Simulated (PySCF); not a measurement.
# C₃H₅ClGeO: core binding energies at several levels of theory, part 3 of 4

PySCF 2.14.0. Atoms count from 0. The steps go on from the part before.

### 8 X-ray photoelectron lines: SCAN, X2C

Job settings and geometry (Å):

```
{"job": {"kind": "xps", "basis": "pcX-1"}, "charge": 0, "multiplicity": 1}
O     -2.864303     0.584042    -0.737488
C     -2.061666    -0.250762    -0.690218
C     -1.118079    -1.175172    -0.638674
C     -0.238620    -1.337994     0.549103
Cl    -0.699582    -2.792752     1.548468
Ge     1.657852    -1.564342     0.039007
H     -1.058136    -1.864395    -1.486039
H     -0.330535    -0.477520     1.226070
H      1.729443    -2.752850    -0.933143
H      2.135629    -0.278547    -0.663246
H      2.500338    -1.836260     1.293681
```

Level: delta-SCF UKS SCAN, pcX-1 on the ionised atom, pcseg-1 elsewhere, spin-free X2C.

Output:

```text
ground state, core basis on atom 0 (O), 136 functions
  cycle   1  E = -2747.83231853  |g| = 6.85e-01
  cycle   2  E = -2747.43195774  |g| = 1.61e+00
  cycle   3  E = -2747.89402667  |g| = 3.31e-01
  cycle   4  E = -2747.91961486  |g| = 1.04e-01
  cycle   5  E = -2747.92224862  |g| = 3.30e-02
  cycle   6  E = -2747.92252391  |g| = 1.10e-02
  cycle   7  E = -2747.92255265  |g| = 4.29e-03
  cycle   8  E = -2747.92255465  |g| = 1.20e-03
  cycle   9  E = -2747.92255306  |g| = 2.32e-04
  E(ground) = -2748.06364730 Eh
hole in O 1s of atom 0
  cycle   1  E = -2727.23974182  |g| = 2.21e+00
  cycle   2  E = -2723.10696714  |g| = 3.21e+00
  cycle   3  E = -2726.42476958  |g| = 1.44e+00
  cycle   4  E = -2726.71940304  |g| = 1.27e+00
  cycle   5  E = -2728.01259756  |g| = 2.72e-01
  cycle   6  E = -2728.05663654  |g| = 1.82e-01
  cycle   7  E = -2728.07122408  |g| = 6.81e-02
  cycle   8  E = -2728.07341332  |g| = 3.20e-02
  cycle   9  E = -2728.07395714  |g| = 1.30e-02
  cycle  10  E = -2728.07404562  |g| = 3.56e-03
  cycle  11  E = -2728.07405303  |g| = 1.45e-03
  cycle  12  E = -2728.07405556  |g| = 7.23e-04
  cycle  13  E = -2728.07405807  |g| = 4.40e-04
  E(ion) = -2728.21640588 Eh   <S^2> = 0.7701   hole on atom = 1.000   binding energy = 540.071 eV
ground state, core basis on atom 1 (C), 136 functions
  cycle   1  E = -2747.91841785  |g| = 2.92e-02
  cycle   2  E = -2747.91814848  |g| = 4.26e-02
  cycle   3  E = -2747.91855326  |g| = 1.03e-02
  cycle   4  E = -2747.91856767  |g| = 5.99e-03
  cycle   5  E = -2747.91857391  |g| = 2.68e-03
  cycle   6  E = -2747.91857352  |g| = 4.35e-04
  E(ground) = -2748.06378961 Eh
hole in C 1s of atom 1
  cycle   1  E = -2736.53614956  |g| = 1.50e+00
  cycle   2  E = -2731.79685525  |g| = 2.89e+00
  cycle   3  E = -2735.60885438  |g| = 1.48e+00
  cycle   4  E = -2736.52773542  |g| = 1.04e+00
  cycle   5  E = -2736.88018715  |g| = 6.48e-01
  cycle   6  E = -2737.08259537  |g| = 1.84e-01
  cycle   7  E = -2737.10397486  |g| = 5.66e-02
  cycle   8  E = -2737.10521352  |g| = 3.54e-02
  cycle   9  E = -2737.10599549  |g| = 9.19e-03
  cycle  10  E = -2737.10609369  |g| = 1.14e-02
  cycle  11  E = -2737.10624886  |g| = 6.49e-03
  cycle  12  E = -2737.10636006  |g| = 3.72e-03
  cycle  13  E = -2737.10637352  |g| = 2.51e-03
  cycle  14  E = -2737.10637390  |g| = 1.11e-03
  cycle  15  E = -2737.10637566  |g| = 2.87e-04
  E(ion) = -2737.24874637 Eh   <S^2> = 0.9257   hole on atom = 1.000   binding energy = 294.292 eV
ground state, core basis on atom 2 (C), 136 functions
  cycle   1  E = -2747.91985943  |g| = 5.00e-02
  cycle   2  E = -2747.91862369  |g| = 8.64e-02
  cycle   3  E = -2747.92039174  |g| = 8.56e-03
  cycle   4  E = -2747.92039857  |g| = 6.30e-03
  cycle   5  E = -2747.92040566  |g| = 2.74e-03
  cycle   6  E = -2747.92040551  |g| = 6.44e-04
  cycle   7  E = -2747.92040432  |g| = 1.31e-04
  E(ground) = -2748.06498380 Eh
hole in C 1s of atom 2
  cycle   1  E = -2736.64263649  |g| = 1.52e+00
  cycle   2  E = -2735.40551702  |g| = 2.16e+00
  cycle   3  E = -2736.88547541  |g| = 8.76e-01
  cycle   4  E = -2737.10912970  |g| = 5.23e-01
  cycle   5  E = -2737.20723005  |g| = 1.32e-01
  cycle   6  E = -2737.21363400  |g| = 5.95e-02
  cycle   7  E = -2737.21539003  |g| = 1.39e-02
  cycle   8  E = -2737.21550411  |g| = 3.88e-03
  cycle   9  E = -2737.21551660  |g| = 1.47e-03
  cycle  10  E = -2737.21552105  |g| = 9.06e-04
  cycle  11  E = -2737.21552325  |g| = 2.69e-04
  E(ion) = -2737.35826009 Eh   <S^2> = 0.7720   hole on atom = 1.000   binding energy = 291.345 eV
ground state, core basis on atom 3 (C), 136 functions
  cycle   1  E = -2747.91885937  |g| = 4.12e-02
  cycle   2  E = -2747.91829168  |g| = 6.13e-02
  cycle   3  E = -2747.91917665  |g| = 1.39e-02
  cycle   4  E = -2747.91919904  |g| = 9.07e-03
  cycle   5  E = -2747.91921756  |g| = 2.24e-03
  cycle   6  E = -2747.91921668  |g| = 5.90e-04
  cycle   7  E = -2747.91922110  |g| = 1.12e-04
  E(ground) = -2748.06257997 Eh
hole in C 1s of atom 3
  cycle   1  E = -2736.58778317  |g| = 1.52e+00
  cycle   2  E = -2734.76642698  |g| = 2.38e+00
  cycle   3  E = -2736.94085005  |g| = 6.92e-01
  cycle   4  E = -2736.94712866  |g| = 7.27e-01
  cycle   5  E = -2737.15475387  |g| = 2.23e-01
  cycle   6  E = -2737.17292577  |g| = 9.58e-02
  cycle   7  E = -2737.17875847  |g| = 1.91e-02
  cycle   8  E = -2737.17898834  |g| = 4.65e-03
  cycle   9  E = -2737.17901079  |g| = 1.96e-03
  cycle  10  E = -2737.17901675  |g| = 1.02e-03
  cycle  11  E = -2737.17901845  |g| = 4.13e-04
  E(ion) = -2737.31862382 Eh   <S^2> = 0.7774   hole on atom = 1.000   binding energy = 292.358 eV
ground state, core basis on atom 4 (Cl), 148 functions
  cycle   1  E = -2748.09706497  |g| = 3.17e-01
  cycle   2  E = -2748.09679222  |g| = 5.78e-02
  cycle   3  E = -2748.09507500  |g| = 9.47e-02
  cycle   4  E = -2748.09728178  |g| = 2.69e-02
  cycle   5  E = -2748.09740981  |g| = 1.04e-02
  cycle   6  E = -2748.09743273  |g| = 1.98e-03
  cycle   7  E = -2748.09743116  |g| = 2.58e-04
  E(ground) = -2748.22791713 Eh
hole in Cl 1s of atom 4
  cycle   1  E = -2642.90490608  |g| = 5.47e+00
  cycle   2  E = -2642.96582398  |g| = 2.28e+00
  cycle   3  E = -2640.21090293  |g| = 2.31e+00
  cycle   4  E = -2644.06269099  |g| = 4.22e-01
  cycle   5  E = -2644.08533669  |g| = 3.69e-01
  cycle   6  E = -2644.14994316  |g| = 1.57e-01
  cycle   7  E = -2644.15953466  |g| = 7.56e-02
  cycle   8  E = -2644.16165903  |g| = 1.83e-02
  cycle   9  E = -2644.16179389  |g| = 7.99e-03
  cycle  10  E = -2644.16182617  |g| = 2.13e-03
  cycle  11  E = -2644.16182679  |g| = 5.21e-04
  cycle  12  E = -2644.16182747  |g| = 1.58e-04
  E(ion) = -2644.30011199 Eh   <S^2> = 0.7531   hole on atom = 1.000   binding energy = 2828.020 eV
hole in Cl 2p of atom 4
  cycle   1  E = -2740.03886881  |g| = 1.70e+00
  cycle   2  E = -2739.61726884  |g| = 1.48e+00
  cycle   3  E = -2740.06771492  |g| = 8.68e-01
  cycle   4  E = -2740.47670230  |g| = 2.77e-01
  cycle   5  E = -2740.48437971  |g| = 2.54e-01
  cycle   6  E = -2740.51103767  |g| = 8.17e-02
  cycle   7  E = -2740.51392106  |g| = 1.63e-02
  cycle   8  E = -2740.51405474  |g| = 3.87e-03
  cycle   9  E = -2740.51406380  |g| = 1.31e-03
  cycle  10  E = -2740.51406574  |g| = 3.30e-04
  E(ion) = -2740.65285756 Eh   <S^2> = 0.7527   hole on atom = 1.001   binding energy = 206.128 eV
  2p3/2 = 205.518 eV   2p1/2 = 207.161 eV
```

Wall time 40 s (1 thread of Arm Neoverse V1, shared host); peak memory 0.62 GiB.

Binding energies by hole, beside the orbital energy of the ground state; the difference holds orbital relaxation and, for a density functional, its self-interaction error:

```csv
hole,stands for,environment,ΔSCF (eV; 2p as the shell's mean),−ε (eV),⟨S²⟩
O1s on O0,O0,carbonyl oxygen,540.07,518.8,0.770
C1s on C1,C1,central carbon of a ketene,294.29 (doubtful),277.4,0.926
C1s on C2,C2,terminal carbon of a ketene,291.34,274.5,0.772
C1s on C3,C3,allylic sp3 CH bonded to Cl and Ge,292.36,276.0,0.777
Cl1s on Cl4,Cl4,chlorine bonded to C,2828.02,2763.5,0.753
Cl2p on Cl4,Cl4,chlorine bonded to C,206.07,193.2,0.753
```

Doubtful: the ion did not converge, its hole moved, or its ⟨S²⟩ is well above 0.75.

With the spin-orbit splitting: Cl4 2p3/2 205.52, 2p1/2 207.16 eV. The table gives each 2p level as the mean over the whole 2p shell (two parts 2p3/2, one part 2p1/2), which differs a little from the single hole in the log.

### 9 Core holes by ΔSCF: SCAN, X2C

The job, as its differences from that of step 8:

```diff
@@ -1,2 +1,2 @@
-{"job": {"kind": "xps", "basis": "pcX-1"}, "charge": 0, "multiplicity": 1}
+{"job": {"kind": "xps", "basis": "def2-TZVP"}, "charge": 0, "multiplicity": 1}
 O     -2.864303     0.584042    -0.737488
```

Level: delta-SCF UKS SCAN, def2-TZVP on the ionised atom, pcseg-1 elsewhere, spin-free X2C.

Output:

```text
ground state, core basis on atom 0 (O), 143 functions
  cycle   1  E = -2747.87198102  |g| = 6.92e-01
  cycle   2  E = -2747.43546392  |g| = 1.66e+00
  cycle   3  E = -2747.93544491  |g| = 3.33e-01
  cycle   4  E = -2747.96164167  |g| = 1.10e-01
  cycle   5  E = -2747.96458457  |g| = 3.38e-02
  cycle   6  E = -2747.96488045  |g| = 1.09e-02
  cycle   7  E = -2747.96490908  |g| = 4.15e-03
  cycle   8  E = -2747.96491372  |g| = 1.16e-03
  cycle   9  E = -2747.96491325  |g| = 2.46e-04
  E(ground) = -2748.10640361 Eh
hole in O 1s of atom 0
  cycle   1  E = -2727.27945391  |g| = 2.13e+00
  cycle   2  E = -2723.20074966  |g| = 3.04e+00
  cycle   3  E = -2726.43342863  |g| = 1.45e+00
  cycle   4  E = -2726.94425489  |g| = 1.19e+00
  cycle   5  E = -2728.04457098  |g| = 2.52e-01
  cycle   6  E = -2728.08895850  |g| = 1.33e-01
  cycle   7  E = -2728.09613897  |g| = 6.33e-02
  cycle   8  E = -2728.09817907  |g| = 2.46e-02
  cycle   9  E = -2728.09851040  |g| = 1.05e-02
  cycle  10  E = -2728.09856853  |g| = 3.86e-03
  cycle  11  E = -2728.09857564  |g| = 1.52e-03
  cycle  12  E = -2728.09857806  |g| = 7.19e-04
  cycle  13  E = -2728.09858276  |g| = 4.31e-04
  E(ion) = -2728.24064951 Eh   <S^2> = 0.7705   hole on atom = 1.000   binding energy = 540.575 eV
ground state, core basis on atom 1 (C), 143 functions
  cycle   1  E = -2747.94279171  |g| = 8.44e-02
  cycle   2  E = -2747.93400288  |g| = 2.24e-01
  cycle   3  E = -2747.94407921  |g| = 1.18e-02
  cycle   4  E = -2747.94411173  |g| = 5.33e-03
  cycle   5  E = -2747.94412065  |g| = 9.73e-04
  cycle   6  E = -2747.94412026  |g| = 3.04e-04
  E(ground) = -2748.09005465 Eh
hole in C 1s of atom 1
  cycle   1  E = -2736.56464050  |g| = 1.46e+00
  cycle   2  E = -2731.86297025  |g| = 2.75e+00
  cycle   3  E = -2735.51631806  |g| = 1.51e+00
  cycle   4  E = -2736.74946578  |g| = 8.78e-01
  cycle   5  E = -2736.88161892  |g| = 6.89e-01
  cycle   6  E = -2737.10838411  |g| = 1.41e-01
  cycle   7  E = -2737.11593198  |g| = 7.59e-02
  cycle   8  E = -2737.11902586  |g| = 2.85e-02
  cycle   9  E = -2737.11964192  |g| = 1.12e-02
  cycle  10  E = -2737.11976948  |g| = 7.09e-03
  cycle  11  E = -2737.11988977  |g| = 8.41e-03
  cycle  12  E = -2737.12000127  |g| = 3.19e-03
  cycle  13  E = -2737.12002202  |g| = 2.00e-03
  cycle  14  E = -2737.12002767  |g| = 9.62e-04
  cycle  15  E = -2737.12002865  |g| = 5.03e-04
  cycle  16  E = -2737.12002938  |g| = 2.05e-04
  E(ion) = -2737.26261643 Eh   <S^2> = 0.9105   hole on atom = 1.000   binding energy = 294.630 eV
ground state, core basis on atom 2 (C), 143 functions
  cycle   1  E = -2747.94075659  |g| = 3.54e-02
  cycle   2  E = -2747.93987381  |g| = 7.59e-02
  cycle   3  E = -2747.94095474  |g| = 1.32e-02
  cycle   4  E = -2747.94099052  |g| = 5.08e-03
  cycle   5  E = -2747.94099744  |g| = 1.27e-03
  cycle   6  E = -2747.94099745  |g| = 4.71e-04
  E(ground) = -2748.08619457 Eh
hole in C 1s of atom 2
  cycle   1  E = -2736.66272970  |g| = 1.48e+00
  cycle   2  E = -2735.42099023  |g| = 2.06e+00
  cycle   3  E = -2736.86550602  |g| = 9.03e-01
  cycle   4  E = -2737.13161244  |g| = 4.82e-01
  cycle   5  E = -2737.21349081  |g| = 1.35e-01
  cycle   6  E = -2737.22065144  |g| = 5.75e-02
  cycle   7  E = -2737.22225293  |g| = 1.43e-02
  cycle   8  E = -2737.22237809  |g| = 3.90e-03
  cycle   9  E = -2737.22239371  |g| = 1.60e-03
  cycle  10  E = -2737.22239783  |g| = 9.84e-04
  cycle  11  E = -2737.22239931  |g| = 3.06e-04
  E(ion) = -2737.36535197 Eh   <S^2> = 0.7716   hole on atom = 1.000   binding energy = 291.729 eV
ground state, core basis on atom 3 (C), 143 functions
  cycle   1  E = -2747.94118252  |g| = 2.25e-02
  cycle   2  E = -2747.94077442  |g| = 4.46e-02
  cycle   3  E = -2747.94128705  |g| = 1.22e-02
  cycle   4  E = -2747.94131635  |g| = 3.96e-03
  cycle   5  E = -2747.94132175  |g| = 1.30e-03
  cycle   6  E = -2747.94132098  |g| = 3.94e-04
  E(ground) = -2748.08496818 Eh
hole in C 1s of atom 3
  cycle   1  E = -2736.60831404  |g| = 1.48e+00
  cycle   2  E = -2734.79505110  |g| = 2.26e+00
  cycle   3  E = -2736.90860670  |g| = 7.42e-01
  cycle   4  E = -2736.98311311  |g| = 6.84e-01
  cycle   5  E = -2737.15907411  |g| = 2.33e-01
  cycle   6  E = -2737.17923220  |g| = 9.51e-02
  cycle   7  E = -2737.18486734  |g| = 1.85e-02
  cycle   8  E = -2737.18509756  |g| = 4.95e-03
  cycle   9  E = -2737.18512149  |g| = 2.09e-03
  cycle  10  E = -2737.18512892  |g| = 1.25e-03
  cycle  11  E = -2737.18513005  |g| = 6.64e-04
  cycle  12  E = -2737.18513096  |g| = 3.90e-04
  E(ion) = -2737.32491189 Eh   <S^2> = 0.7764   hole on atom = 1.000   binding energy = 292.796 eV
ground state, core basis on atom 4 (Cl), 145 functions
  cycle   1  E = -2747.94644024  |g| = 4.10e-02
  cycle   2  E = -2747.94632924  |g| = 3.58e-02
  cycle   3  E = -2747.94651699  |g| = 2.07e-02
  cycle   4  E = -2747.94660945  |g| = 8.11e-03
  cycle   5  E = -2747.94662510  |g| = 1.98e-03
  cycle   6  E = -2747.94662842  |g| = 4.13e-04
  E(ground) = -2748.07640605 Eh
hole in Cl 1s of atom 4
  cycle   1  E = -2642.74219692  |g| = 3.72e+00
  cycle   2  E = -2642.45130084  |g| = 1.97e+00
  cycle   3  E = -2639.41689398  |g| = 2.42e+00
  cycle   4  E = -2643.75585305  |g| = 4.38e-01
  cycle   5  E = -2643.78541335  |g| = 3.57e-01
  cycle   6  E = -2643.85363036  |g| = 4.83e-02
  cycle   7  E = -2643.85367905  |g| = 4.86e-02
  cycle   8  E = -2643.85456331  |g| = 1.68e-02
  cycle   9  E = -2643.85467704  |g| = 6.29e-03
  cycle  10  E = -2643.85469538  |g| = 1.63e-03
  cycle  11  E = -2643.85469438  |g| = 3.68e-04
  E(ion) = -2643.99534443 Eh   <S^2> = 0.7528   hole on atom = 1.000   binding energy = 2832.190 eV
hole in Cl 2p of atom 4
  cycle   1  E = -2739.87698765  |g| = 1.62e+00
  cycle   2  E = -2739.18208762  |g| = 1.51e+00
  cycle   3  E = -2739.82251707  |g| = 9.24e-01
  cycle   4  E = -2740.29916029  |g| = 3.02e-01
  cycle   5  E = -2740.30742247  |g| = 2.86e-01
  cycle   6  E = -2740.34142274  |g| = 9.65e-02
  cycle   7  E = -2740.34542101  |g| = 2.09e-02
  cycle   8  E = -2740.34564067  |g| = 4.90e-03
  cycle   9  E = -2740.34565384  |g| = 1.49e-03
  cycle  10  E = -2740.34565550  |g| = 4.17e-04
  E(ion) = -2740.48414921 Eh   <S^2> = 0.7525   hole on atom = 1.001   binding energy = 206.596 eV
  2p3/2 = 206.000 eV   2p1/2 = 207.622 eV
```

It took 43 s on 1 thread of Arm Neoverse V1, shared host; peak memory 0.62 GiB.

Binding energies by hole, beside the orbital energy of the ground state; the difference holds orbital relaxation and, for a density functional, its self-interaction error:

```csv
hole,stands for,environment,ΔSCF (eV; 2p as the shell's mean),−ε (eV),⟨S²⟩
O1s on O0,O0,carbonyl oxygen,540.57,518.8,0.771
C1s on C1,C1,central carbon of a ketene,294.63 (doubtful),277.3,0.910
C1s on C2,C2,terminal carbon of a ketene,291.73,274.5,0.772
C1s on C3,C3,allylic sp3 CH bonded to Cl and Ge,292.80,276.0,0.776
Cl1s on Cl4,Cl4,chlorine bonded to C,2832.19,2764.2,0.753
Cl2p on Cl4,Cl4,chlorine bonded to C,206.54,193.5,0.752
```

Doubtful: the ion did not converge, its hole moved, or its ⟨S²⟩ is well above 0.75.

With the spin-orbit splitting: Cl4 2p3/2 206.00, 2p1/2 207.62 eV. The table gives each 2p level as the mean over the whole 2p shell (two parts 2p3/2, one part 2p1/2), which differs a little from the single hole in the log.

(Part 3 of 4 ends here.)
